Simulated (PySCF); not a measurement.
# C4H11Al: NMR shifts, electronic excitations and K edges in gas and solvents

Aim: compute the NMR shifts, electronic excitations and K edges of C4H11Al (`C[C](C)(C)[AlH2]`), and see what a dielectric continuum does where one was used.

Computed with PySCF 2.14.0, with density-fitted response routines of our own, on a single molecule, in the gas phase or a continuum. Atoms are numbered from 0 throughout.

## Step 1: The starting structure

16 atoms, charge 0, multiplicity 1; geometry from: GFN2-xTB.

Bonds of the start (Å): C0–C1 1.54, C1–C2 1.54, C1–C3 1.54, C1–Al4 2.03, C0–H5 1.09, C0–H6 1.09, C0–H7 1.09, C2–H8 1.09, C2–H9 1.09, C2–H10 1.09, C3–H11 1.09, C3–H12 1.09, C3–H13 1.09, Al4–H14 1.55, Al4–H15 1.55.

## Step 2: Relaxing the molecule at PBE0-D3(BJ)/def2-SVP

The job: settings as JSON, then the geometry in Å.

```
{"job": {"xc": "PBE0", "basis": "def2-SVP", "d3": "d3bj", "grid": 1, "kind": "geom"}, "charge": 0, "multiplicity": 1}
C      0.223158    -0.966177     1.196055
C     -0.016199    -0.031989    -0.000266
C     -0.435015     1.362479     0.494211
C     -1.159603    -0.618037    -0.848533
Al     1.694899     0.248433    -1.054973
H      0.943870    -0.528165     1.888164
H     -0.703698    -1.157519     1.739766
H      0.623153    -1.923238     0.855500
H      0.303392     1.757073     1.195038
H     -0.498061     2.057019    -0.348165
H     -1.405710     1.338926     0.991576
H     -2.069080    -0.730143    -0.254831
H     -0.883945    -1.598854    -1.237517
H     -1.383223     0.032927    -1.694892
H      2.027135     1.647885    -1.638345
H      2.731329    -0.881675    -1.294198
```

Standard output:

```text
step   0  E = -400.95318029  max force = 0.018835
step   1  E = -400.95727713  max force = 0.002830
step   2  E = -400.95753427  max force = 0.001257
step   3  E = -400.95758119  max force = 0.000941
step   4  E = -400.95761476  max force = 0.000735
step   5  E = -400.95762466  max force = 0.000537
step   6  E = -400.95762563  max force = 0.000295
optimisation converged
```

Run time: 1.8 min. Hardware: 1 thread, shared host.

Step by step:

| step | energy from step 0 (eV) | largest force component (eV/Å) |
| --- | --- | --- |
| 0 | 0.0000 | 0.9685 |
| 1 | -0.1115 | 0.1455 |
| 2 | -0.1185 | 0.0646 |
| 3 | -0.1198 | 0.0484 |
| 4 | -0.1207 | 0.0378 |
| 5 | -0.1209 | 0.0276 |
| 6 | -0.1210 | 0.0152 |

Distances of close pairs at the start and the end, largest changes first:

| bond | before (Å) | after (Å) | change (Å) |
| --- | --- | --- | --- |
| Al4–H15 | 1.552 | 1.596 | +0.044 |
| Al4–H14 | 1.552 | 1.596 | +0.044 |
| C1–Al4 | 2.030 | 1.986 | -0.044 |
| C2–H10 | 1.091 | 1.107 | +0.017 |
| C3–H11 | 1.092 | 1.108 | +0.016 |
| C0–H6 | 1.091 | 1.108 | +0.016 |
| C3–H12 | 1.091 | 1.104 | +0.014 |
| C3–H13 | 1.091 | 1.104 | +0.014 |

The final coordinates are the input of the step that follows.

| at the end point | value |
| --- | --- |
| point group (found at 0.08 Å tolerance) | C1 |
| rotational constants (GHz, main isotopes) | 4.417, 2.806, 2.737 |
| dipole moment (D) | 0.64 |

## Step 3: Shielding tensors: PBE0/pcSseg-1 in benzene

The job: settings as JSON, then the geometry in Å.

```
{"job": {"kind": "nmr", "xc": "PBE0", "basis": "pcSseg-1", "solvent": "benzene", "pop": true}, "charge": 0, "multiplicity": 1}
C      0.262503    -0.931982     1.215503
C      0.014587     0.020862     0.044937
C     -0.464355     1.378347     0.560535
C     -1.052536    -0.580432    -0.882090
Al     1.625286     0.196385    -1.102915
H      1.010041    -0.536957     1.923830
H     -0.669456    -1.096013     1.791015
H      0.615852    -1.921071     0.880220
H      0.264970     1.844169     1.244088
H     -0.649252     2.093576    -0.257775
H     -1.412293     1.273284     1.123452
H     -2.003001    -0.732665    -0.333216
H     -0.758500    -1.567007    -1.281230
H     -1.288376     0.075762    -1.738582
H      1.949061     1.571646    -1.845948
H      2.549590    -1.079334    -1.361332
```

Level: GIAO PBE0/pcSseg-1 NMR shielding, non-relativistic, IEF-PCM benzene.

Standard output:

```text
coarse grid: 12792 points
cycle   1  E = -401.0273490657  dE =  5.708e-02  |g| = 4.231e-01  |ddm| = 3.274e+00
cycle   2  E = -401.0012244117  dE =  2.612e-02  |g| = 5.341e-01  |ddm| = 9.094e-01
cycle   3  E = -401.0779773356  dE = -7.675e-02  |g| = 4.856e-02  |ddm| = 5.529e-01
cycle   4  E = -401.0784366993  dE = -4.594e-04  |g| = 2.323e-02  |ddm| = 6.246e-02
cycle   5  E = -401.0785607600  dE = -1.241e-04  |g| = 3.447e-03  |ddm| = 2.005e-02
cycle   6  E = -401.0785632810  dE = -2.521e-06  |g| = 4.053e-04  |ddm| = 3.509e-03
final grid: 115816 points
cycle   7  E = -401.1091383668  dE = -3.128e-05  |g| = 8.039e-03  |ddm| = 3.058e-02
cycle   8  E = -401.1091274410  dE =  1.093e-05  |g| = 1.030e-02  |ddm| = 1.695e-02
cycle   9  E = -401.1091556794  dE = -2.824e-05  |g| = 7.538e-04  |ddm| = 9.668e-03
cycle  10  E = -401.1091557991  dE = -1.197e-07  |g| = 1.930e-04  |ddm| = 7.363e-04
cycle  11  E = -401.1091558076  dE = -8.519e-09  |g| = 3.173e-05  |ddm| = 1.655e-04
cycle  12  E = -401.1091558079  dE = -2.229e-10  |g| = 5.802e-06  |ddm| = 5.287e-05
converged SCF energy = -401.1091558079

GIAO shielding tensors (ppm)
atom      isotropic    diamagn.    paramagn.     s11        s22        s33       span
  0 C      155.686     246.514     -90.828    139.917    143.170    183.973     44.056
  1 C      165.566     244.548     -78.982    158.887    162.964    174.847     15.960
  2 C      155.107     246.446     -91.338    138.743    143.041    183.537     44.794
  3 C      160.178     247.872     -87.694    143.776    148.626    188.133     44.357
  4 Al     290.401     795.402    -505.001    236.694    278.681    355.829    119.134
  5 H       30.108      30.190      -0.082     26.165     27.359     36.800     10.634
  6 H       30.537      30.203       0.334     27.452     28.307     35.853      8.400
  7 H       29.885      30.323      -0.438     25.804     27.395     36.456     10.652
  8 H       30.036      30.196      -0.160     26.162     27.246     36.699     10.537
  9 H       29.879      30.321      -0.442     25.888     27.315     36.434     10.546
 10 H       30.537      30.209       0.328     27.400     28.372     35.837      8.437
 11 H       30.477      30.247       0.230     27.668     27.970     35.792      8.124
 12 H       30.258      30.515      -0.258     26.079     27.661     37.033     10.954
 13 H       30.333      30.491      -0.158     26.188     27.695     37.116     10.928
 14 H       26.188      29.300      -3.112     24.068     24.085     30.410      6.342
 15 H       26.221      29.352      -3.131     24.087     24.166     30.410      6.323
```

It took 47 s on 1 thread, shared host.

Shifts follow as δ = σ(reference) − σ, with reference shieldings (ppm) from runs at the same level and on the same kind of geometry: 1H TMS 31.25, 13C TMS 184.9, 27Al AlH4- 483.4. The references are single molecules in the same continuum. Shifts against hydride references such as AlH4− lie on their own scale. Atoms listed in one row are averaged.

| atoms | environment | σ (ppm) | δ (ppm) |
| --- | --- | --- | --- |
| C0, C2, C3 | methyl carbon | 157.0 | 27.9 |
| C1 | fully substituted sp3 carbon bonded to Al | 165.6 | 19.3 |
| H14, H15 | hydrogen on an aluminium bonded to C | 26.20 | 5.05 |
| H5, H6, H7, H8, H9 and 4 more | hydrogen on a methyl carbon | 30.23 | 1.03 |
| Al4 | aluminium bonded to C, 2 H | 290.4 | 193.0 |

The run also stored atomic charges by several schemes (e):

| atoms | Mulliken | IAO | Hirshfeld | ESP fit |
| --- | --- | --- | --- | --- |
| C0, C2, C3 | -0.20 | -0.40 | -0.12 | -0.46 |
| C1 | -0.77 | -0.28 | -0.11 | 0.30 |
| Al4 | 0.86 | 0.75 | 0.52 | 0.84 |

Mayer bond orders: C0–C1 1.00, C1–C2 1.00, C1–C3 1.00, C1–Al4 0.80.

## Step 4: Nuclear shieldings: PBE0/pcSseg-1 in chloroform

The job, as its differences from that of step 3:

```diff
@@ -1,2 +1,2 @@
-{"job": {"kind": "nmr", "xc": "PBE0", "basis": "pcSseg-1", "solvent": "benzene", "pop": true}, "charge": 0, "multiplicity": 1}
+{"job": {"kind": "nmr", "xc": "PBE0", "basis": "pcSseg-1", "solvent": "chloroform", "pop": false}, "charge": 0, "multiplicity": 1}
 C      0.262503    -0.931982     1.215503
```

Method: GIAO PBE0/pcSseg-1 NMR shielding, non-relativistic, IEF-PCM chloroform.

Standard output:

```text
coarse grid: 12792 points
cycle   1  E = -401.0294733406  dE =  5.517e-02  |g| = 4.210e-01  |ddm| = 3.274e+00
cycle   2  E = -401.0046878023  dE =  2.479e-02  |g| = 5.276e-01  |ddm| = 9.047e-01
cycle   3  E = -401.0797066976  dE = -7.502e-02  |g| = 4.684e-02  |ddm| = 5.430e-01
cycle   4  E = -401.0801226030  dE = -4.159e-04  |g| = 2.318e-02  |ddm| = 5.928e-02
cycle   5  E = -401.0802464171  dE = -1.238e-04  |g| = 3.266e-03  |ddm| = 1.986e-02
cycle   6  E = -401.0802486412  dE = -2.224e-06  |g| = 3.822e-04  |ddm| = 3.410e-03
final grid: 115816 points
cycle   7  E = -401.1108246343  dE = -3.137e-05  |g| = 8.011e-03  |ddm| = 3.054e-02
cycle   8  E = -401.1108142284  dE =  1.041e-05  |g| = 1.018e-02  |ddm| = 1.682e-02
cycle   9  E = -401.1108418636  dE = -2.764e-05  |g| = 7.298e-04  |ddm| = 9.485e-03
cycle  10  E = -401.1108419749  dE = -1.113e-07  |g| = 1.915e-04  |ddm| = 7.047e-04
cycle  11  E = -401.1108419833  dE = -8.431e-09  |g| = 3.096e-05  |ddm| = 1.660e-04
cycle  12  E = -401.1108419835  dE = -2.094e-10  |g| = 4.900e-06  |ddm| = 4.927e-05
converged SCF energy = -401.1108419835

GIAO shielding tensors (ppm)
atom      isotropic    diamagn.    paramagn.     s11        s22        s33       span
  0 C      155.864     246.609     -90.744    140.020    143.313    184.260     44.240
  1 C      165.723     244.344     -78.622    159.378    163.093    174.696     15.318
  2 C      155.339     246.543     -91.204    138.907    143.226    183.883     44.976
  3 C      160.147     247.941     -87.794    143.913    148.366    188.161     44.248
  4 Al     297.286     795.208    -497.923    244.010    291.250    356.597    112.587
  5 H       30.073      30.156      -0.083     26.121     27.324     36.776     10.655
  6 H       30.568      30.233       0.335     27.483     28.337     35.883      8.400
  7 H       29.898      30.333      -0.435     25.812     27.415     36.467     10.655
  8 H       30.010      30.170      -0.160     26.127     27.222     36.683     10.556
  9 H       29.889      30.329      -0.440     25.890     27.331     36.445     10.556
 10 H       30.565      30.235       0.330     27.430     28.396     35.868      8.438
 11 H       30.513      30.286       0.227     27.697     28.016     35.824      8.127
 12 H       30.227      30.484      -0.256     26.043     27.637     37.002     10.958
 13 H       30.286      30.445      -0.158     26.135     27.651     37.073     10.939
 14 H       26.327      29.435      -3.108     24.185     24.210     30.584      6.399
 15 H       26.359      29.487      -3.128     24.213     24.281     30.582      6.369
```

It took 40 s on 1 thread, shared host.

This run: δ C0 28.0, C1 19.4, Al4 184.1, H14 4.90, H5 1.02 ppm (means over like atoms).

(Continued in part 2 of 2.)
